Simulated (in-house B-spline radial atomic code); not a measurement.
# Ce⁴⁹⁺: ionisation energy by several methods

How far do functionals differ on the ionisation energy of Ce⁴⁹⁺? Each run solves Ce⁴⁹⁺ and then the next ion ([He] 2s2 2p4).

The numbers are computed with in-house B-spline radial atomic code version 1 (non-relativistic, several functionals, spin-polarised, exact exchange averaged over the configuration; spherical all-electron atom at the radial basis limit), except any that are marked as measured or tabulated.

### 1 Starting point

```
element       : cerium (Z = 58)
charge        : +49
electrons     : 9
configuration : [He] 2s2 2p5
nucleus       : point
```

The outer shells:

[He] 2s2 2p5
```
[He] core
2s [↑↓]
2p [↑↓][↑↓][↑ ]
```

Where spins are not typed, each open shell is filled with up spins first.

### 2 PBE0

The run's settings:

```ini
Z = 58
electrons = 9.0
configuration = [He] 2s2 2p5
hamiltonian = nr
method = pbe0
spin_polarised = True
exact_exchange = averaged over the configuration
```

Started as:

```console
$ python run_scf.py task.json out
```

One command runs all members of the session, one after another, from task.json.

Main fields of the result record, rounded:

```text
{
  "status": "converged",
  "scf [iteration, energy, orbital gradient]": [
    [1, -5890.50994229, 5.87],
    [2, -5904.5938998, 0.244],
    [3, -5904.61974979, 0.115],
    [4, -5904.62559093, 0.0547],
    [5, -5904.62728902, 0.00285],
    [6, -5904.62729333, 5.07e-06],
    [7, -5904.62729333, 4.37e-08]
  ],
  "energy [hartree]": {"total": -5904.62729333, "kinetic": 5904.25498514, "nuclear": -12200.4125988, "coulomb": 477.34930326, "exact_exchange": -20.6086934731, "xc": -65.2102894566},
  "orbitals [hartree, bohr; first row names the columns]": [
    ["name", "occ", "eps", "<r>", "<r^2>", "<1/r>", "r_max", "density_at_nucleus", "spin_orbit_zeta"],
    ["1s up", 1.0, -1548.9403, 0.026149, 0.00091392, 57.513, 0.017343, 61085.0, "-"],
    ["1s down", 1.0, -1548.4287, 0.02614, 0.00091322, 57.528, 0.01734, 61115.0, "-"],
    ["2s up", 1.0, -345.4751, 0.10913, 0.013921, 13.653, 0.094054, 6867.2, "-"],
    ["2s down", 1.0, -344.60965, 0.10924, 0.01395, 13.632, 0.094114, 6841.7, "-"],
    ["2p up", 3.0, -336.21645, 0.09245, 0.010312, 13.609, 0.07317, "-", 10.326],
    ["2p down", 2.0, -335.41218, 0.092541, 0.010334, 13.599, 0.073219, "-", 10.311]
  ],
  "sum_r [bohr^k]": {"-1": 210.3519, "1": 0.7330871, "2": 0.08129976},
  "density_at_nucleus [bohr^-3]": 135909.0,
  "spin_density_at_nucleus [bohr^-3]": -5.1214,
  "mass_velocity [hartree]": -887.0152,
  "darwin [hartree]": 659.3662,
  "radius_at_0.001 [bohr]": 0.404,
  "radius_enclosing_fraction [bohr]": {"0.5": 0.07763, "0.9": 0.1465, "0.99": 0.2164},
  "slater [hartree]": {
    "F0(2s up,2s up)": 8.2723,
    "F0(2s up,2s down)": 8.268,
    "F0(2s up,2p up)": 8.8682,
    "G1(2s up,2p up)": 4.9289,
    "F0(2s up,2p down)": 8.8648,
    "F0(2s down,2s down)": 8.2637,
    "F0(2s down,2p up)": 8.8629,
    "F0(2s down,2p down)": 8.8595,
    "G1(2s down,2p down)": 4.9261,
    "F0(2p up,2p up)": 9.8354,
    "F2(2p up,2p up)": 4.7254,
    "F0(2p up,2p down)": 9.8307,
    "F2(2p up,2p down)": 4.7226,
    "F0(2p down,2p down)": 9.8261,
    "F2(2p down,2p down)": 4.7198
  },
  "ionisation_energy [hartree]": 338.661411
}
```

Run time: 0.25 s. Hardware: 1 thread, shared host.

The run also solves the next ion with the same method; the record keeps the difference, ionisation_energy. radius_at_0.001 is where the density falls to 0.001 electrons per bohr³.

Radial density 4πr²n(r) and radial functions P(r) = rR(r):

| r (bohr) | 4πr²n | 2s down | 2p down |
| --- | --- | --- | --- |
| 0.00132 | 2.553 | 0.3583 | 0.0079 |
| 0.00178 | 4.401 | 0.4701 | 0.0141 |
| 0.00240 | 7.446 | 0.6108 | 0.0252 |
| 0.00323 | 12.25 | 0.7818 | 0.0446 |
| 0.00435 | 19.51 | 0.9829 | 0.0783 |
| 0.00587 | 29.80 | 1.2058 | 0.1365 |
| 0.00791 | 42.75 | 1.4236 | 0.2337 |
| 0.0107 | 56.76 | 1.5927 | 0.3947 |
| 0.0144 | 67.53 | 1.6324 | 0.6431 |
| 0.0194 | 70.60 | 1.4425 | 1.0124 |
| 0.0261 | 64.49 | 0.9162 | 1.5159 |
| 0.0351 | 55.70 | -0.0025 | 2.1292 |
| 0.0474 | 55.86 | -1.2457 | 2.7566 |
| 0.0638 | 66.80 | -2.4655 | 3.1771 |
| 0.0860 | 70.44 | -3.1790 | 3.1492 |
| 0.116 | 50.31 | -2.9864 | 2.5477 |
| 0.156 | 20.62 | -2.0206 | 1.5804 |
| 0.211 | 3.874 | -0.9024 | 0.6726 |
| 0.284 | 0.2750 | -0.2434 | 0.1781 |
| 0.382 | 0.005217 | -0.0335 | 0.0246 |

Clear maxima of the radial density (full grid of the record): 0.019, 0.074 bohr.

### 3 HSE06

The settings differ from step 2 so:

```diff
@@ -4,3 +4,3 @@
 hamiltonian = nr
-method = pbe0
+method = hse06
 spin_polarised = True
```

Main fields:

```text
{
  "status": "converged",
  "scf [iteration, energy, orbital gradient]": [
    [1, -5890.56180773, 5.87],
    [2, -5904.63733367, 0.248],
    [3, -5904.66337607, 0.118],
    [4, -5904.6692578, 0.0559],
    [5, -5904.67096652, 0.00285],
    [6, -5904.6709709, 5.07e-06],
    [7, -5904.6709709, 4.54e-08]
  ],
  "energy [hartree]": {"total": -5904.6709709, "kinetic": 5904.30082382, "nuclear": -12200.447207, "coulomb": 477.352641861, "exact_exchange": -20.4843679347, "xc": -65.3928616639},
  "orbitals [hartree, bohr; first row names the columns]": [
    ["name", "occ", "eps", "<r>"],
    ["1s up", 1.0, -1548.9299, 0.026148],
    ["1s down", 1.0, -1548.4317, 0.02614],
    ["2s up", 1.0, -345.45553, 0.10913],
    ["2s down", 1.0, -344.58527, 0.10924],
    ["2p up", 3.0, -336.17744, 0.092456],
    ["2p down", 2.0, -335.37984, 0.092545]
  ],
  "sum_r [bohr^k]": {"-1": 210.3525, "1": 0.7331119, "2": 0.08130595},
  "ionisation_energy [hartree]": 338.655837
}
```

Wall time 0.46 s (1 thread, shared host).

### 4 BHandHLYP

The settings differ from step 3 so:

```diff
@@ -4,3 +4,3 @@
 hamiltonian = nr
-method = hse06
+method = bhandhlyp
 spin_polarised = True
```

Main fields:

```text
{
  "status": "converged",
  "scf [iteration, energy, orbital gradient]": [
    [1, -5891.06553001, 5.9],
    [2, -5905.18298964, 0.212],
    [3, -5905.20237452, 0.101],
    [4, -5905.20681834, 0.0483],
    [5, -5905.20813593, 0.00224],
    [6, -5905.2081384, 5.81e-06],
    [7, -5905.2081384, 1.11e-07]
  ],
  "energy [hartree]": {"total": -5905.2081384, "kinetic": 5904.79196611, "nuclear": -12200.982107, "coulomb": 476.161001026, "exact_exchange": -41.2215836118, "xc": -43.9574148945},
  "orbitals [hartree, bohr; first row names the columns]": [
    ["name", "occ", "eps", "<r>"],
    ["1s up", 1.0, -1552.849, 0.026148],
    ["1s down", 1.0, -1552.2178, 0.026137],
    ["2s up", 1.0, -346.87064, 0.10908],
    ["2s down", 1.0, -345.73851, 0.10922],
    ["2p up", 3.0, -337.3998, 0.092448],
    ["2p down", 2.0, -336.54513, 0.092534]
  ],
  "sum_r [bohr^k]": {"-1": 210.3618, "1": 0.7329977, "2": 0.08127405},
  "ionisation_energy [hartree]": 338.680609
}
```

Wall time 0.18 s (1 thread, shared host).

### 5 Results

| method | rung | total energy (hartree) | ΔSCF (eV) | −ε highest (eV) | ΔSCF less tabulated (eV) |
| --- | --- | --- | --- | --- | --- |
| PBE0 | global hybrid | -5904.6273 | 9215.45 | 9127.03 (2p down) | -53.55 |
| BHandHLYP | global hybrid | -5905.2081 | 9215.97 | 9157.86 (2p down) | -53.03 |
| HSE06 | range-separated hybrid | -5904.6710 | 9215.29 | 9126.15 (2p down) | -53.71 |

What this shows: Tables give 9269 ± 4 eV (tabulated theoretical; NIST Atomic Spectra Database) for the ionisation energy. BHandHLYP misses by -53.03 eV, the least, and HSE06 by -53.71 eV (0.58 %), the most. All methods miss on the same side by much the same amount, which points to something that they share. These runs lack relativity altogether, which can outweigh the gaps between the methods, so the nearest may be so by luck. These runs leave out relativity, which matters at this nuclear charge. Open shells are averaged (over orientations, and over spins where the run is restricted), while tables refer to the lowest levels.

Cost against accuracy (CPU time on one thread of a shared host; * marks runs that also wrote radial tables):

| method | CPU time | miss (eV) |
| --- | --- | --- |
| BHandHLYP | 0.18 s | -53.03 |
| PBE0* | 0.25 s | -53.55 |
| HSE06 | 0.46 s | -53.71 |
